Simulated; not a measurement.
# CH5ClSSn: vertical energies of changing the electron count, by script

What does it cost to change the electron count of CH5ClSSn? Aim: vertical energies of changing the electron count, for CH5ClSSn, run from a script. SMILES: [CH3][SnH]([SH])[Cl].

Computed with an electronic-structure code, driven from Python. Level of theory: CAM-B3LYP/def2-SVPD.

### Step 1. The structure

Bond lengths: C1–Sn2 2.089 Å, Sn2–S3 2.384 Å, Sn2–Cl4 2.326 Å, C1–H5 1.119 Å, C1–H6 1.164 Å, C1–H7 1.133 Å, Sn2–H8 1.724 Å, S3–H9 1.363 Å. Angles: C1–Sn2–S3 108.0°, C1–Sn2–Cl4 109.9°, C1–Sn2–H8 110.3°, S3–Sn2–Cl4 107.7°, S3–Sn2–H8 108.8°, Cl4–Sn2–H8 112.1°, Sn2–C1–H5 113.0°, Sn2–C1–H6 111.1°, Sn2–C1–H7 112.0°, H5–C1–H6 105.8°, H5–C1–H7 108.9°, H6–C1–H7 105.6°, Sn2–S3–H9 94.0°.

The script holds or builds the structure itself.

### Step 2. Script

ip.py reads:

```python
"""Removing and adding an electron on CH5ClSSn at fixed geometry."""

import dft as az

params = {
    "basis": "def2-SVPD",
    "functional": "cam_b3lyp",
}


def total_energy(molecule, charge=0, unpaired=0):
    calc = (
        molecule.calculation()
        .basis(gaussian=params["basis"])
        .functional(params["functional"])
        .scf(lower_state_search="light")
    )
    if charge:
        calc = calc.charge(charge)
    if unpaired:
        calc = calc.spin("collinear", total=unpaired)
    report = calc.run().report
    if report["published_state_doubts"]:
        print("  doubts:", report["published_state_doubts"])
    return report["free_energy_ev"]


def main() -> None:
    molecule = (
        az.Crystal.molecule()
        .atom("C", [-0.5905, 1.1155, -0.3468])
        .atom("Sn", [-0.1633, -0.7509, 0.4889])
        .atom("S", [2.1919, -0.8802, 0.8346])
        .atom("Cl", [-0.7516, -2.4389, -0.9987])
        .atom("H", [-0.1028, 1.2716, -1.3413])
        .atom("H", [-1.7332, 1.2398, -0.5316])
        .atom("H", [-0.2986, 1.9659, 0.3431])
        .atom("H", [-0.9575, -0.9198, 2.0092])
        .atom("H", [2.494, -0.6493, -0.4745])
    )

    # delta-SCF style differences, no relaxation
    parent = total_energy(molecule, 0, 0)
    cation = total_energy(molecule, 1, 1)
    print(f"E(N)   = {parent:.5f} eV")
    print(f"E(N-1) = {cation:.5f} eV  (1 unpaired)")
    print(f"vertical ionisation energy {cation - parent:.3f} eV")
    anion = total_energy(molecule, -1, 1)
    print(f"E(N+1) = {anion:.5f} eV  (1 unpaired)")
    print(f"vertical electron affinity {parent - anion:.3f} eV" + ("" if anion < parent else " (unbound in this basis)"))
    print(f"fundamental gap IP - EA = {cation + anion - 2 * parent:.3f} eV")


if __name__ == "__main__":
    main()
```

### Step 3. What the engine is handed

The package turns the script's settings into the engine's input (first run):

```yaml
crystal:
  periodic: [false, false, false]
  atoms:
    - { symbol: C, position_ang: [-0.5905, 1.1155, -0.3468] }
    - { symbol: Sn, position_ang: [-0.1633, -0.7509, 0.4889] }
    - { symbol: S, position_ang: [2.1919, -0.8802, 0.8346] }
    - { symbol: Cl, position_ang: [-0.7516, -2.4389, -0.9987] }
    - { symbol: H, position_ang: [-0.1028, 1.2716, -1.3413] }
    - { symbol: H, position_ang: [-1.7332, 1.2398, -0.5316] }
    - { symbol: H, position_ang: [-0.2986, 1.9659, 0.3431] }
    - { symbol: H, position_ang: [-0.9575, -0.9198, 2.0092] }
    - { symbol: H, position_ang: [2.494, -0.6493, -0.4745] }
basis:
  gaussian:
    orbitals: def2-SVPD
hamiltonian:
  xc: cam_b3lyp
scf:
  lower_state_search: light
```

### Step 4. The run

On the command line:

```
python ip.py
```

What it wrote:

```text
E(N)   = -30301.34169 eV
E(N-1) = -30291.59618 eV  (1 unpaired)
vertical ionisation energy 9.746 eV
E(N+1) = -30300.91133 eV  (1 unpaired)
vertical electron affinity -0.430 eV (unbound in this basis)
fundamental gap IP - EA = 10.176 eV
```

It took 83 s on 1 thread of Arm Neoverse V1, shared host; peak memory 0.75 GiB.

### Step 5. What changed from run to run

The engine's inputs for the other runs:

Run 2, against run 1:

```diff
@@ -17,0 +18,4 @@
+magnetization:
+  spin_polarized: true
+  initial_magnetization: 1.0
+total_charge: 1.0
```

Run 3, against run 1:

```diff
@@ -17,0 +18,4 @@
+magnetization:
+  spin_polarized: true
+  initial_magnetization: 1.0
+total_charge: -1.0
```

### Step 6. The runs side by side

The 3 runs, in the order started:

```tsv
run	system	unpaired or total moment	energy (eV)	<S²>	SCF cycles	CPU time (s)
1	CH5ClSSn	not set	-30301.3417	0.00	16	9.1
2	CH5ClSSn, charge +1	1	-30291.5962	0.76	39	34
3	CH5ClSSn, charge -1	1	-30300.9113	0.75	46	40
```

Totals carry meaning only in balanced differences at one level of theory.

### Step 7. Outcome

| quantity | value |
| --- | --- |
| vertical ionisation energy | 9.746 eV |
| vertical electron affinity | -0.430 eV |
| runs compared | 3 |

The ionisation energy is a difference of two total energies at the neutral geometry. The added electron isn't bound in this basis, so the negative affinity reflects the basis as much as the molecule. At this unrelaxed geometry removing an electron costs 9.75 eV and an added one is unbound in this basis (by 0.43 eV). What to keep in mind:
- The geometry is a force-field or estimated start, not a minimum of this method, and the basis set is short of its limit. All parts are taken at fixed geometry, without zero-point energy. At an unrelaxed start these energies can be a whole eV from those at the minimum, and a small affinity can change sign.
- def2 sets replace the cores of elements past krypton by effective core potentials.
- A negative electron affinity means that the anion is unbound here; its size hangs on the basis and tends to about zero as the basis grows, and so does its part in any gap built on it.
